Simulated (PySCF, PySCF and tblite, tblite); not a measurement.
# C₈H₁₄O: conformers and averaged spectra, part 2 of 3

PySCF and tblite. Atoms count from 0.

## (8) Single-point energy, conformer 1: B3LYP/def2-SVPD in chloroform

Job settings and geometry (Å):

```
{"job": {"xc": "B3LYP", "basis": "def2-SVPD", "solvent": "chloroform", "kind": "sp"}, "charge": 0, "multiplicity": 1}
C      3.130067     0.133043     0.035118
C      1.882681     0.029893     0.877437
O      1.912136     0.171765     2.077145
C      0.583270    -0.249166     0.139714
C     -0.437065    -0.953492     1.028936
C     -1.765367    -1.161312     0.311706
C     -2.326390     0.152427    -0.220965
C     -1.315248     0.862474    -1.114058
C      0.012134     1.075764    -0.395231
H      3.948632     0.564587     0.624535
H      3.419427    -0.878761    -0.294126
H      2.957735     0.727157    -0.874903
H      0.814498    -0.887208    -0.734304
H     -0.580588    -0.340367     1.934013
H     -0.027334    -1.915024     1.377626
H     -1.621744    -1.861923    -0.531339
H     -2.489122    -1.640844     0.990219
H     -3.265822    -0.022695    -0.769720
H     -2.580010     0.809509     0.630424
H     -1.141779     0.256953    -2.022226
H     -1.714845     1.830279    -1.457964
H     -0.135878     1.757760     0.460943
H      0.735858     1.566164    -1.066772
```

Standard output:

```text
coarse grid: 18456 points
cycle   1  E = -388.0263820769  dE =  9.251e-01  |g| = 8.559e-01  |ddm| = 8.454e+00
cycle   2  E = -387.6221681489  dE =  4.042e-01  |g| = 1.663e+00  |ddm| = 3.539e+00
cycle   3  E = -388.1759119180  dE = -5.537e-01  |g| = 2.138e-01  |ddm| = 2.618e+00
cycle   4  E = -388.1859159416  dE = -1.000e-02  |g| = 6.966e-02  |ddm| = 4.471e-01
cycle   5  E = -388.1869990954  dE = -1.083e-03  |g| = 1.754e-02  |ddm| = 1.865e-01
cycle   6  E = -388.1870703360  dE = -7.124e-05  |g| = 4.838e-03  |ddm| = 6.356e-02
cycle   7  E = -388.1870759338  dE = -5.598e-06  |g| = 8.492e-04  |ddm| = 1.000e-02
final grid: 176080 points
cycle   8  E = -388.2709951947  dE = -8.226e-05  |g| = 7.092e-03  |ddm| = 3.146e-01
cycle   9  E = -388.2709774218  dE =  1.777e-05  |g| = 1.147e-02  |ddm| = 3.588e-02
cycle  10  E = -388.2710070032  dE = -2.958e-05  |g| = 1.975e-03  |ddm| = 1.863e-02
cycle  11  E = -388.2710077522  dE = -7.490e-07  |g| = 2.543e-04  |ddm| = 2.663e-03
cycle  12  E = -388.2710077637  dE = -1.151e-08  |g| = 1.202e-04  |ddm| = 1.138e-03
cycle  13  E = -388.2710077672  dE = -3.524e-09  |g| = 2.380e-05  |ddm| = 3.389e-04
cycle  14  E = -388.2710077674  dE = -1.432e-10  |g| = 3.317e-06  |ddm| = 7.059e-05
converged SCF energy = -388.2710077674
```

It took 59 s on 1 thread of Intel Xeon Platinum 8259CL at 2.50GHz, shared host; peak memory 1.2 GiB.

In short: HOMO -6.94 eV, LUMO -0.68 eV; dipole 3.76 D.

## (9) Shieldings, conformer 2: WP04/pcSseg-1 in chloroform

Job settings and geometry (Å):

```
{"job": {"xc": "WP04", "basis": "pcSseg-1", "solvent": "chloroform", "kind": "nmr", "pop": false}, "charge": 0, "multiplicity": 1}
C      2.819626    -0.132288     0.382542
C      1.974538    -0.190653    -0.867393
O      2.463125    -0.441679    -1.944007
C      0.479632     0.046797    -0.730362
C     -0.219076    -1.258220    -0.316931
C     -1.731521    -1.077088    -0.247441
C     -2.119104     0.074790     0.673270
C     -1.418006     1.368001     0.271166
C      0.095123     1.185942     0.215431
H      2.917721     0.914322     0.713237
H      2.357966    -0.688209     1.213280
H      3.817906    -0.532664     0.165801
H      0.140754     0.295802    -1.750702
H      0.156037    -1.576431     0.673246
H      0.043662    -2.057853    -1.027665
H     -2.115602    -0.876255    -1.263391
H     -2.207606    -2.013811     0.085025
H     -3.212235     0.214321     0.673774
H     -1.838664    -0.180724     1.711607
H     -1.780868     1.685913    -0.722857
H     -1.676459     2.180069     0.969880
H      0.464949     0.963690     1.232195
H      0.583350     2.123210    -0.099624
```

Standard output:

```text
coarse grid: 18456 points
cycle   1  E = -397.6918074868  dE =  8.823e-01  |g| = 1.198e+00  |ddm| = 4.312e+00
cycle   2  E = -396.9828512206  dE =  7.090e-01  |g| = 2.190e+00  |ddm| = 3.160e+00
cycle   3  E = -397.9460995271  dE = -9.632e-01  |g| = 4.033e-01  |ddm| = 2.583e+00
cycle   4  E = -397.9804731851  dE = -3.437e-02  |g| = 1.136e-01  |ddm| = 3.798e-01
cycle   5  E = -397.9832581349  dE = -2.785e-03  |g| = 3.393e-02  |ddm| = 1.166e-01
cycle   6  E = -397.9835167764  dE = -2.586e-04  |g| = 8.348e-03  |ddm| = 3.945e-02
cycle   7  E = -397.9835321446  dE = -1.537e-05  |g| = 1.676e-03  |ddm| = 7.986e-03
cycle   8  E = -397.9835326683  dE = -5.238e-07  |g| = 5.830e-04  |ddm| = 1.734e-03
final grid: 176080 points
cycle   9  E = -398.0851728407  dE = -1.189e-04  |g| = 1.178e-02  |ddm| = 5.720e-02
cycle  10  E = -398.0851123030  dE =  6.054e-05  |g| = 2.063e-02  |ddm| = 2.450e-02
cycle  11  E = -398.0852034349  dE = -9.113e-05  |g| = 3.987e-03  |ddm| = 1.715e-02
cycle  12  E = -398.0852063643  dE = -2.929e-06  |g| = 5.507e-04  |ddm| = 3.009e-03
cycle  13  E = -398.0852064257  dE = -6.133e-08  |g| = 1.779e-04  |ddm| = 6.717e-04
cycle  14  E = -398.0852064326  dE = -6.886e-09  |g| = 5.292e-05  |ddm| = 1.810e-04
cycle  15  E = -398.0852064332  dE = -6.773e-10  |g| = 8.179e-06  |ddm| = 4.793e-05
converged SCF energy = -398.0852064332

GIAO shielding tensors (ppm)
atom      isotropic    diamagn.    paramagn.     s11        s22        s33       span
  0 C      143.995     252.934    -108.938    127.467    132.167    172.351     44.884
  1 C      -50.770     252.620    -303.391   -129.498   -107.619     84.806    214.303
  2 O     -291.711     401.757    -693.467   -799.079   -379.555    303.502   1102.581
  3 C      115.236     255.324    -140.088     98.907     99.699    147.101     48.195
  4 C      138.852     251.706    -112.855    132.856    137.391    146.308     13.452
  5 C      142.782     249.069    -106.286    139.686    141.909    146.753      7.067
  6 C      143.234     249.574    -106.340    139.233    144.383    146.085      6.852
  7 C      143.552     249.068    -105.516    139.922    142.993    147.740      7.818
  8 C      141.216     251.942    -110.725    134.464    141.142    148.043     13.578
  9 H       29.393      29.737      -0.345     25.428     29.895     32.855      7.426
 10 H       29.096      32.432      -3.336     25.331     30.394     31.564      6.233
 11 H       29.898      26.636       3.262     26.666     28.088     34.941      8.275
 12 H       29.686      36.090      -6.404     26.964     28.674     33.420      6.456
 13 H       30.327      34.486      -4.159     26.811     29.747     34.424      7.613
 14 H       30.092      32.259      -2.167     25.712     29.117     35.447      9.734
 15 H       30.334      31.446      -1.112     26.670     28.505     35.827      9.157
 16 H       29.973      29.060       0.913     25.556     27.905     36.459     10.902
 17 H       30.088      27.813       2.276     25.787     27.870     36.609     10.822
 18 H       30.410      31.865      -1.455     27.374     28.286     35.570      8.196
 19 H       30.397      31.560      -1.163     26.979     28.350     35.862      8.883
 20 H       29.993      29.344       0.648     25.581     28.000     36.396     10.815
 21 H       30.206      35.418      -5.212     26.705     29.165     34.748      8.042
 22 H       30.018      32.619      -2.600     25.786     28.803     35.466      9.679
```

It took 76 s on 1 thread of Intel Xeon Platinum 8259CL at 2.50GHz, shared host; peak memory 1.3 GiB.

In short: HOMO -8.24 eV, LUMO -2.63 eV; dipole 3.93 D.

## (10) Single-point energy, conformer 2: B3LYP/def2-SVPD in chloroform

The job, as its differences from that of step 9:

```diff
@@ -1,2 +1,2 @@
-{"job": {"xc": "WP04", "basis": "pcSseg-1", "solvent": "chloroform", "kind": "nmr", "pop": false}, "charge": 0, "multiplicity": 1}
+{"job": {"xc": "B3LYP", "basis": "def2-SVPD", "solvent": "chloroform", "kind": "sp"}, "charge": 0, "multiplicity": 1}
 C      2.819626    -0.132288     0.382542
```

Standard output:

```text
coarse grid: 18456 points
cycle   1  E = -388.0253937433  dE =  9.194e-01  |g| = 8.545e-01  |ddm| = 8.272e+00
cycle   2  E = -387.6229474024  dE =  4.024e-01  |g| = 1.660e+00  |ddm| = 3.928e+00
cycle   3  E = -388.1735699357  dE = -5.506e-01  |g| = 2.173e-01  |ddm| = 2.922e+00
cycle   4  E = -388.1838822003  dE = -1.031e-02  |g| = 7.089e-02  |ddm| = 4.335e-01
cycle   5  E = -388.1850172703  dE = -1.135e-03  |g| = 1.696e-02  |ddm| = 1.830e-01
cycle   6  E = -388.1850836033  dE = -6.633e-05  |g| = 4.796e-03  |ddm| = 5.956e-02
cycle   7  E = -388.1850890989  dE = -5.496e-06  |g| = 8.677e-04  |ddm| = 9.830e-03
final grid: 176080 points
cycle   8  E = -388.2701585392  dE = -1.037e-04  |g| = 7.238e-03  |ddm| = 3.080e-01
cycle   9  E = -388.2701405682  dE =  1.797e-05  |g| = 1.166e-02  |ddm| = 3.347e-02
cycle  10  E = -388.2701707190  dE = -3.015e-05  |g| = 2.128e-03  |ddm| = 1.793e-02
cycle  11  E = -388.2701715737  dE = -8.547e-07  |g| = 3.918e-04  |ddm| = 3.314e-03
cycle  12  E = -388.2701716055  dE = -3.177e-08  |g| = 1.132e-04  |ddm| = 1.402e-03
cycle  13  E = -388.2701716083  dE = -2.816e-09  |g| = 3.838e-05  |ddm| = 3.693e-04
cycle  14  E = -388.2701716086  dE = -3.774e-10  |g| = 3.574e-06  |ddm| = 8.432e-05
converged SCF energy = -388.2701716086
```

Run time: 62 s. Hardware: 1 thread of Intel Xeon Platinum 8259CL at 2.50GHz, shared host; peak memory 1.3 GiB.

Key values: HOMO -6.93 eV, LUMO -0.71 eV; dipole 4.07 D.

## (11) Shieldings, conformer 3: WP04/pcSseg-1 in chloroform

Job settings and geometry (Å):

```
{"job": {"xc": "WP04", "basis": "pcSseg-1", "solvent": "chloroform", "kind": "nmr", "pop": false}, "charge": 0, "multiplicity": 1}
C      2.670206    -0.621159     0.167041
C      1.651398     0.486830     0.036001
O      1.719379     1.474295     0.730270
C      0.566330     0.319606    -1.023871
C     -0.099826    -1.063278    -0.989917
C     -1.004572    -1.221472     0.227657
C     -2.056958    -0.118566     0.277056
C     -1.414654     1.264272     0.244612
C     -0.479784     1.430817    -0.950736
H      2.229036    -1.459952     0.729725
H      2.981990    -1.015117    -0.811843
H      3.538189    -0.247302     0.724346
H      1.117911     0.404020    -1.980762
H      0.652811    -1.866244    -1.027728
H     -0.706310    -1.173566    -1.905476
H     -1.483409    -2.213994     0.215371
H     -0.395603    -1.184577     1.150204
H     -2.733364    -0.231055    -0.590363
H     -2.685599    -0.228945     1.175436
H     -2.191180     2.045771     0.222573
H     -0.837174     1.425867     1.169605
H      0.024952     2.406583    -0.900508
H     -1.068523     1.414152    -1.884427
```

Standard output:

```text
coarse grid: 18456 points
cycle   1  E = -397.6854635950  dE =  8.896e-01  |g| = 1.204e+00  |ddm| = 4.304e+00
cycle   2  E = -396.9404977560  dE =  7.450e-01  |g| = 2.220e+00  |ddm| = 3.193e+00
cycle   3  E = -397.9442674436  dE = -1.004e+00  |g| = 4.058e-01  |ddm| = 2.632e+00
cycle   4  E = -397.9783724592  dE = -3.411e-02  |g| = 1.204e-01  |ddm| = 3.805e-01
cycle   5  E = -397.9815658092  dE = -3.193e-03  |g| = 3.071e-02  |ddm| = 1.242e-01
cycle   6  E = -397.9817682142  dE = -2.024e-04  |g| = 9.077e-03  |ddm| = 3.606e-02
cycle   7  E = -397.9817870661  dE = -1.885e-05  |g| = 1.754e-03  |ddm| = 8.724e-03
cycle   8  E = -397.9817876601  dE = -5.940e-07  |g| = 5.341e-04  |ddm| = 1.727e-03
final grid: 176080 points
cycle   9  E = -398.0831287073  dE = -1.065e-04  |g| = 1.165e-02  |ddm| = 5.101e-02
cycle  10  E = -398.0830728260  dE =  5.588e-05  |g| = 1.996e-02  |ddm| = 2.423e-02
cycle  11  E = -398.0831586376  dE = -8.581e-05  |g| = 4.031e-03  |ddm| = 1.650e-02
cycle  12  E = -398.0831616405  dE = -3.003e-06  |g| = 4.612e-04  |ddm| = 2.996e-03
cycle  13  E = -398.0831616815  dE = -4.102e-08  |g| = 1.683e-04  |ddm| = 5.815e-04
cycle  14  E = -398.0831616876  dE = -6.077e-09  |g| = 5.274e-05  |ddm| = 1.714e-04
cycle  15  E = -398.0831616883  dE = -6.805e-10  |g| = 7.580e-06  |ddm| = 4.646e-05
converged SCF energy = -398.0831616883

GIAO shielding tensors (ppm)
atom      isotropic    diamagn.    paramagn.     s11        s22        s33       span
  0 C      141.606     252.247    -110.641    124.118    127.851    172.849     48.731
  1 C      -49.802     253.246    -303.048   -129.139   -104.029     83.762    212.901
  2 O     -297.542     406.686    -704.228   -831.174   -399.192    337.739   1168.913
  3 C      120.218     256.916    -136.698     98.406    118.977    143.272     44.866
  4 C      140.453     252.395    -111.942    131.921    141.937    147.502     15.581
  5 C      144.966     251.168    -106.203    140.769    144.934    149.193      8.423
  6 C      142.986     249.711    -106.726    139.302    143.051    146.604      7.301
  7 C      146.665     249.960    -103.295    140.960    145.758    153.277     12.316
  8 C      143.861     250.109    -106.248    137.992    143.989    149.601     11.609
  9 H       29.206      31.735      -2.530     25.701     29.951     31.964      6.264
 10 H       29.161      29.478      -0.317     25.544     29.325     32.614      7.070
 11 H       29.660      27.574       2.087     26.281     28.135     34.564      8.283
 12 H       29.343      32.758      -3.415     25.682     28.476     33.872      8.190
 13 H       29.552      33.685      -4.132     25.995     27.949     34.714      8.719
 14 H       30.049      32.605      -2.556     27.339     27.850     34.956      7.617
 15 H       30.224      30.227      -0.003     25.545     28.315     36.813     11.268
 16 H       30.634      34.729      -4.095     27.237     29.840     34.825      7.588
 17 H       30.481      30.697      -0.216     26.923     28.641     35.878      8.955
 18 H       30.178      29.568       0.610     25.752     28.052     36.731     10.979
 19 H       30.351      29.018       1.333     25.749     28.293     37.009     11.260
 20 H       30.182      33.914      -3.732     26.291     29.564     34.691      8.400
 21 H       29.560      31.679      -2.119     26.214     27.334     35.133      8.919
 22 H       30.524      31.647      -1.123     26.832     28.679     36.060      9.227
```

Wall time 79 s (1 thread of Intel Xeon Platinum 8259CL at 2.50GHz, shared host); peak memory 1.3 GiB.

In short: HOMO -8.28 eV, LUMO -2.64 eV; dipole 3.60 D.

## (12) Single-point energy, conformer 3: B3LYP/def2-SVPD in chloroform

The job, as its differences from that of step 11:

```diff
@@ -1,2 +1,2 @@
-{"job": {"xc": "WP04", "basis": "pcSseg-1", "solvent": "chloroform", "kind": "nmr", "pop": false}, "charge": 0, "multiplicity": 1}
+{"job": {"xc": "B3LYP", "basis": "def2-SVPD", "solvent": "chloroform", "kind": "sp"}, "charge": 0, "multiplicity": 1}
 C      2.670206    -0.621159     0.167041
```

Standard output:

```text
coarse grid: 18456 points
cycle   1  E = -388.0202329133  dE =  9.262e-01  |g| = 8.608e-01  |ddm| = 8.084e+00
cycle   2  E = -387.6090195716  dE =  4.112e-01  |g| = 1.672e+00  |ddm| = 3.480e+00
cycle   3  E = -388.1717205166  dE = -5.627e-01  |g| = 2.180e-01  |ddm| = 2.489e+00
cycle   4  E = -388.1819641469  dE = -1.024e-02  |g| = 7.270e-02  |ddm| = 4.032e-01
cycle   5  E = -388.1831545130  dE = -1.190e-03  |g| = 1.699e-02  |ddm| = 1.854e-01
cycle   6  E = -388.1832196140  dE = -6.510e-05  |g| = 4.864e-03  |ddm| = 6.226e-02
cycle   7  E = -388.1832252293  dE = -5.615e-06  |g| = 9.062e-04  |ddm| = 9.749e-03
final grid: 176080 points
cycle   8  E = -388.2682284332  dE = -8.865e-05  |g| = 7.065e-03  |ddm| = 2.939e-01
cycle   9  E = -388.2682131129  dE =  1.532e-05  |g| = 1.092e-02  |ddm| = 2.936e-02
cycle  10  E = -388.2682401631  dE = -2.705e-05  |g| = 2.079e-03  |ddm| = 1.636e-02
cycle  11  E = -388.2682409746  dE = -8.115e-07  |g| = 3.419e-04  |ddm| = 3.041e-03
cycle  12  E = -388.2682409979  dE = -2.331e-08  |g| = 1.099e-04  |ddm| = 1.230e-03
cycle  13  E = -388.2682410005  dE = -2.639e-09  |g| = 3.567e-05  |ddm| = 3.300e-04
cycle  14  E = -388.2682410009  dE = -3.239e-10  |g| = 3.584e-06  |ddm| = 7.878e-05
converged SCF energy = -388.2682410009
```

It took 67 s on 1 thread of Intel Xeon Platinum 8259CL at 2.50GHz, shared host; peak memory 1.3 GiB.

Key values: HOMO -6.94 eV, LUMO -0.74 eV; dipole 3.67 D.

## (13) Couplings, conformer 1: B3LYP/pcSseg-1+pcJ-1

Job settings and geometry (Å):

```
{"job": {"xc": "B3LYP", "basis": {"default": "pcSseg-1", "H": "pcJ-1"}, "nuclei": ["H", "F", "P", "Si", "B"], "kind": "j"}, "charge": 0, "multiplicity": 1}
C      3.130067     0.133043     0.035118
C      1.882681     0.029893     0.877437
O      1.912136     0.171765     2.077145
C      0.583270    -0.249166     0.139714
C     -0.437065    -0.953492     1.028936
C     -1.765367    -1.161312     0.311706
C     -2.326390     0.152427    -0.220965
C     -1.315248     0.862474    -1.114058
C      0.012134     1.075764    -0.395231
H      3.948632     0.564587     0.624535
H      3.419427    -0.878761    -0.294126
H      2.957735     0.727157    -0.874903
H      0.814498    -0.887208    -0.734304
H     -0.580588    -0.340367     1.934013
H     -0.027334    -1.915024     1.377626
H     -1.621744    -1.861923    -0.531339
H     -2.489122    -1.640844     0.990219
H     -3.265822    -0.022695    -0.769720
H     -2.580010     0.809509     0.630424
H     -1.141779     0.256953    -2.022226
H     -1.714845     1.830279    -1.457964
H     -0.135878     1.757760     0.460943
H      0.735858     1.566164    -1.066772
```

Standard output:

```text
coarse grid: 18456 points
cycle   1  E = -388.2366734033  dE =  9.943e-01  |g| = 9.201e-01  |ddm| = 3.720e+00
cycle   2  E = -387.7325632679  dE =  5.041e-01  |g| = 1.839e+00  |ddm| = 3.104e+00
cycle   3  E = -388.4011821526  dE = -6.686e-01  |g| = 2.585e-01  |ddm| = 2.494e+00
cycle   4  E = -388.4154657575  dE = -1.428e-02  |g| = 8.743e-02  |ddm| = 2.822e-01
cycle   5  E = -388.4171017098  dE = -1.636e-03  |g| = 2.230e-02  |ddm| = 9.459e-02
cycle   6  E = -388.4172100173  dE = -1.083e-04  |g| = 6.327e-03  |ddm| = 2.651e-02
cycle   7  E = -388.4172190934  dE = -9.076e-06  |g| = 1.244e-03  |ddm| = 6.702e-03
final grid: 176080 points
cycle   8  E = -388.5032845818  dE = -6.089e-05  |g| = 8.781e-03  |ddm| = 4.232e-02
cycle   9  E = -388.5032503570  dE =  3.422e-05  |g| = 1.557e-02  |ddm| = 1.933e-02
cycle  10  E = -388.5033011180  dE = -5.076e-05  |g| = 2.666e-03  |ddm| = 1.418e-02
cycle  11  E = -388.5033024768  dE = -1.359e-06  |g| = 2.769e-04  |ddm| = 2.412e-03
cycle  12  E = -388.5033024898  dE = -1.291e-08  |g| = 1.466e-04  |ddm| = 4.155e-04
cycle  13  E = -388.5033024949  dE = -5.095e-09  |g| = 2.537e-05  |ddm| = 1.524e-04
cycle  14  E = -388.5033024950  dE = -1.518e-10  |g| = 4.489e-06  |ddm| = 2.557e-05
converged SCF energy = -388.5033024950

Indirect spin-spin couplings (Hz)
  i      j    bonds     total        FC       PSO       DSO        SD
  9 H   10 H    2    -15.414   -15.308     2.380    -2.487         -
  9 H   11 H    2    -11.152   -11.014     2.422    -2.560         -
  9 H   12 H    4      1.350     1.539     1.209    -1.398         -
  9 H   13 H    5     -0.195    -0.027     0.801    -0.970         -
 10 H   11 H    2    -20.033   -20.009     2.195    -2.219         -
 10 H   12 H    4      0.973     0.778    -1.193     1.388         -
 10 H   14 H    5      0.177     0.175    -0.176     0.178         -
 10 H   21 H    5     -0.233    -0.050     1.018    -1.202         -
 10 H   22 H    5      0.156     0.218     0.309    -0.372         -
 11 H   12 H    4     -0.282    -0.419    -0.915     1.051         -
 11 H   13 H    5     -0.159     0.009     0.846    -1.014         -
 11 H   14 H    5     -0.159    -0.013     0.777    -0.923         -
 11 H   22 H    5      0.272    -0.165    -2.305     2.742         -
 12 H   13 H    3     12.911    13.231     2.058    -2.377         -
 12 H   14 H    3      3.808     3.791    -0.149     0.167         -
 12 H   16 H    4     -0.609    -0.417     1.119    -1.311         -
 12 H   18 H    5     -0.230    -0.006     1.104    -1.329         -
 12 H   20 H    4     -0.420    -0.231     1.103    -1.292         -
 12 H   21 H    3     13.215    13.541     2.038    -2.363         -
 12 H   22 H    3      3.855     3.811    -0.215     0.259         -
 13 H   14 H    2    -15.966   -16.049     1.474    -1.390         -
 13 H   15 H    3     15.120    15.477     2.119    -2.477         -
 13 H   16 H    3      4.381     4.410     0.004    -0.034         -
 13 H   17 H    4     -0.566    -0.361     1.170    -1.374         -
 13 H   19 H    5     -0.242    -0.007     1.146    -1.381         -
 13 H   22 H    4     -0.525    -0.321     1.158    -1.363         -
 14 H   15 H    3      4.129     4.164    -0.012    -0.023         -
 14 H   16 H    3      3.369     3.440     0.117    -0.188         -
 14 H   17 H    4      1.348     1.551     1.402    -1.605         -
 14 H   18 H    4     -0.579    -0.373     1.166    -1.372         -
 14 H   20 H    5      0.353     0.603     1.413    -1.663         -
 14 H   21 H    4     -0.560    -0.354     1.190    -1.396         -
 14 H   22 H    4      1.955     2.176     1.462    -1.683         -
 15 H   16 H    2    -14.963   -14.963     1.816    -1.816         -
 15 H   17 H    3      4.122     4.175     0.074    -0.127         -
 15 H   18 H    3     14.201    14.588     2.204    -2.590         -
 15 H   20 H    4     -0.610    -0.388     1.221    -1.442         -
 15 H   21 H    5     -0.240    -0.002     1.153    -1.391         -
 16 H   17 H    3      3.264     3.364     0.239    -0.338         -
 16 H   18 H    3      4.164     4.215     0.068    -0.119         -
 16 H   19 H    4     -0.575    -0.354     1.223    -1.444         -
 16 H   20 H    4      1.235     1.448     1.446    -1.659         -
 16 H   22 H    5      0.402     0.651     1.405    -1.654         -
 17 H   18 H    2    -14.846   -14.835     1.850    -1.861         -
 17 H   19 H    3      4.066     4.120     0.084    -0.138         -
 17 H   20 H    3      3.264     3.361     0.234    -0.332         -
 17 H   21 H    4     -0.529    -0.321     1.172    -1.380         -
 17 H   22 H    4      1.245     1.447     1.390    -1.592         -
 18 H   19 H    3     14.225    14.612     2.203    -2.591         -
 18 H   20 H    3      4.143     4.196     0.073    -0.126         -
 18 H   22 H    4     -0.574    -0.367     1.146    -1.353         -
 19 H   20 H    2    -14.822   -14.817     1.822    -1.827         -
 19 H   21 H    3     14.388    14.757     2.124    -2.492         -
 19 H   22 H    3      4.036     4.063    -0.039     0.012         -
 20 H   21 H    3      4.027     4.063     0.005    -0.041         -
 20 H   22 H    3      3.545     3.608     0.076    -0.139         -
 21 H   22 H    2    -14.441   -14.496     1.549    -1.494         -
```

Run time: 2.7 min. Hardware: 1 thread of Intel Xeon Platinum 8259CL at 2.50GHz, shared host; peak memory 1.5 GiB.

This run: HOMO -6.78 eV, LUMO -0.52 eV; dipole 2.81 D.

(Continued in part 3 of 3.)
